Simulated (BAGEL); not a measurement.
**HF/3-21G (density fitting with cc-pvqz-jkfit) run of C3H2F4 (2,3,3,3-tetrafluoropropene)**

What is the energy change on altering one bond length of C3H2F4 (2,3,3,3-tetrafluoropropene) at HF/3-21G (density fitting with cc-pvqz-jkfit)? 

Program for the calculation: BAGEL 1.2.2.

## (1) Starting point

The species is C3H2F4 (9 atoms), meant as a singlet with charge 0. As SMILES, `C=C(F)C(F)(F)F`. The coordinates come from a PBE0-D4/def2-TZVP relaxation.

Bond lengths: C1–C2 1.315 Å, C2–F3 1.331 Å, C2–C4 1.505 Å, C4–F5 1.335 Å, C4–F6 1.332 Å, C4–F7 1.335 Å, C1–H8 1.082 Å, C1–H9 1.079 Å. Some angles: C1–C2–F3 123.0°, C1–C2–C4 125.9°, F3–C2–C4 111.1°, C2–C4–F5 110.9°, C2–C4–F6 111.2°, C2–C4–F7 110.9°, F5–C4–F6 108.1°, F5–C4–F7 107.4°, F6–C4–F7 108.1°, C2–C1–H8 120.5°.

## (2) A single-point energy at HF/3-21G (density fitting with cc-pvqz-jkfit)

input.json

```json
{ "bagel": [

{
  "title": "molecule",
  "basis": "3-21g",
  "df_basis": "cc-pvqz-jkfit",
  "angstrom": "true",
  "geometry": [
    { "atom": "C", "xyz": [       0.141300,      -0.942200,       1.073600 ] },
    { "atom": "C", "xyz": [      -0.034700,      -0.525700,      -0.161700 ] },
    { "atom": "F", "xyz": [      -0.225800,      -1.353100,      -1.186000 ] },
    { "atom": "C", "xyz": [      -0.050500,       0.909300,      -0.615200 ] },
    { "atom": "F", "xyz": [      -1.218900,       1.216800,      -1.184200 ] },
    { "atom": "F", "xyz": [       0.143300,       1.739700,       0.407600 ] },
    { "atom": "F", "xyz": [       0.905600,       1.134000,      -1.519800 ] },
    { "atom": "H", "xyz": [       0.136100,      -1.999400,       1.302000 ] },
    { "atom": "H", "xyz": [       0.292200,      -0.225700,       1.866800 ] }
  ]
},

{ "title": "hf" },

{ "title": "print", "file": "orbitals.molden", "orbitals": "true" }

]}
```

The run is started by

```bash
BAGEL_NUM_THREADS=1 BAGEL input.json > input.out
```

Output:

```text
* using 1 threads per process

  ===============================================================
  ===============================================================

  *** Geometry ***

  { "atom" : "C", "xyz" : [      0.267018,     -1.780500,      2.028810 ] },
  { "atom" : "C", "xyz" : [     -0.065573,     -0.993429,     -0.305569 ] },
  { "atom" : "F", "xyz" : [     -0.426700,     -2.556988,     -2.241215 ] },
  { "atom" : "C", "xyz" : [     -0.095431,      1.718328,     -1.162560 ] },
  { "atom" : "F", "xyz" : [     -2.303387,      2.299419,     -2.237814 ] },
  { "atom" : "F", "xyz" : [      0.270798,      3.287557,      0.770252 ] },
  { "atom" : "F", "xyz" : [      1.711336,      2.142949,     -2.872006 ] },
  { "atom" : "H", "xyz" : [      0.257192,     -3.778318,      2.460423 ] },
  { "atom" : "H", "xyz" : [      0.552178,     -0.426511,      3.527741 ] },

  Number of auxiliary basis functions:      844

  Since a DF basis is specified, we compute 2- and 3-index integrals:
    o Being stored without compression. Storage requirement is 0.030 GB

  Number of basis functions:       67
  Number of electrons      :       56

    * METHOD: MOLECULE                             1.50

  *** RHF ***

  === Nuclear Repulsion ===
   334.1960363096

      * DIIS with orbital gradients will be used.

  === RHF iteration (3-21g) ===
      0       -509.45020187          0.02819563           0.25
      1       -509.63791772          0.01734414           0.22
      2       -509.72244898          0.00154548           0.21
      3       -509.72414086          0.00038333           0.20
      4       -509.72423312          0.00012828           0.20
      5       -509.72424908          0.00004409           0.23
      6       -509.72425053          0.00001338           0.20
      7       -509.72425069          0.00000435           0.21
      8       -509.72425071          0.00000146           0.25
      9       -509.72425071          0.00000070           0.25
     10       -509.72425071          0.00000015           0.23
     11       -509.72425071          0.00000006           0.24
     12       -509.72425071          0.00000002           0.22
     13       -509.72425071          0.00000001           0.23
    * SCF iteration converged.

    * Permanent dipole moment:
           (   -0.132162,     0.477514,    -0.964576) a.u.

    * METHOD: HF                                   3.61

    * METHOD: PRINT                                0.04

  ===============================================================
```

Wall time 6 s (1 thread of AMD EPYC 7R43 (Zen 3), shared host); peak memory 0.15 GiB.

## (3) The distorted shape

job.json

```json
{ "bagel" : [

{
  "title" : "molecule",
  "basis" : "3-21g",
  "df_basis" : "cc-pvqz-jkfit",
  "angstrom" : true,
  "geometry" : [
    { "atom" : "C", "xyz" : [    0.146039,   -1.372654,    1.209635 ] },
    { "atom" : "C", "xyz" : [   -0.029961,   -0.956154,   -0.025665 ] },
    { "atom" : "F", "xyz" : [   -0.221061,   -1.783554,   -1.049965 ] },
    { "atom" : "C", "xyz" : [   -0.050500,    0.909300,   -0.615200 ] },
    { "atom" : "F", "xyz" : [   -1.218900,    1.216800,   -1.184200 ] },
    { "atom" : "F", "xyz" : [    0.143300,    1.739700,    0.407600 ] },
    { "atom" : "F", "xyz" : [    0.905600,    1.134000,   -1.519800 ] },
    { "atom" : "H", "xyz" : [    0.140839,   -2.429854,    1.438035 ] },
    { "atom" : "H", "xyz" : [    0.296939,   -0.656154,    2.002835 ] }
  ]
},
{
  "title" : "hf"
},
{
  "title" : "print",
  "file" : "orbitals.molden",
  "orbitals" : true
}

]}
```

The run is started by

```bash
BAGEL_NUM_THREADS=1 BAGEL job.json > job.out
```

Output:

```text
* using 1 threads per process

  ===============================================================
  ===============================================================

  *** Geometry ***

  { "atom" : "C", "xyz" : [      0.275974,     -2.593940,      2.285879 ] },
  { "atom" : "C", "xyz" : [     -0.056618,     -1.806869,     -0.048500 ] },
  { "atom" : "F", "xyz" : [     -0.417745,     -3.370429,     -1.984146 ] },
  { "atom" : "C", "xyz" : [     -0.095431,      1.718328,     -1.162560 ] },
  { "atom" : "F", "xyz" : [     -2.303387,      2.299419,     -2.237814 ] },
  { "atom" : "F", "xyz" : [      0.270798,      3.287557,      0.770252 ] },
  { "atom" : "F", "xyz" : [      1.711336,      2.142949,     -2.872006 ] },
  { "atom" : "H", "xyz" : [      0.266147,     -4.591759,      2.717492 ] },
  { "atom" : "H", "xyz" : [      0.561133,     -1.239951,      3.784810 ] },

  Number of auxiliary basis functions:      844

  Since a DF basis is specified, we compute 2- and 3-index integrals:
    o Being stored without compression. Storage requirement is 0.030 GB

  Number of basis functions:       67
  Number of electrons      :       56

    * METHOD: MOLECULE                             0.90

  *** RHF ***

  === Nuclear Repulsion ===
   313.9584560333

      * DIIS with orbital gradients will be used.

  === RHF iteration (3-21g) ===
      0       -509.37258047          0.02866861           0.18
      1       -509.56479566          0.01791881           0.16
      2       -509.65631438          0.00166426           0.16
      3       -509.65851130          0.00041413           0.21
      4       -509.65863985          0.00016681           0.17
      5       -509.65866374          0.00005124           0.16
      6       -509.65866594          0.00001676           0.17
      7       -509.65866617          0.00000583           0.17
      8       -509.65866620          0.00000149           0.18
      9       -509.65866621          0.00000054           0.18
     10       -509.65866621          0.00000021           0.18
     11       -509.65866621          0.00000006           0.19
     12       -509.65866621          0.00000002           0.17
     13       -509.65866621          0.00000001           0.16
     14       -509.65866621          0.00000000           0.17
    * SCF iteration converged.

    * Permanent dipole moment:
           (   -0.119168,     0.433830,    -0.870429) a.u.

    * METHOD: HF                                   2.93

    * METHOD: PRINT                                0.03

  ===============================================================
```

Run time: 4.5 s. Hardware: 1 thread of AMD EPYC 7R43 (Zen 3), shared host; peak memory 0.15 GiB.

## (4) Summary of results

Level: HF/3-21G (density fitting with cc-pvqz-jkfit).

| quantity | value |
| --- | --- |
| first shape: total energy | -509.72425 Eh |
| first shape: dipole moment | 2.76 D |
| first shape: HOMO energy | -11.52 eV |
| first shape: LUMO energy | 3.57 eV |
| first shape: HOMO–LUMO gap | 15.08 eV |
| distorted shape: total energy | -509.65867 Eh |
| distorted shape: dipole moment | 2.49 D |
| distorted shape: HOMO energy | -11.35 eV |
| distorted shape: LUMO energy | 3.97 eV |
| distorted shape: HOMO–LUMO gap | 15.32 eV |
| energy change with the C2–C4 bond stretched from 1.505 to 1.956 Å | 1.785 eV |

What this shows: With the C2–C4 bond stretched from 1.505 to 1.956 Å the energy rises by 1.78 eV (41 kcal/mol). The first shape isn't relaxed at this level, so the change isn't measured from a minimum.
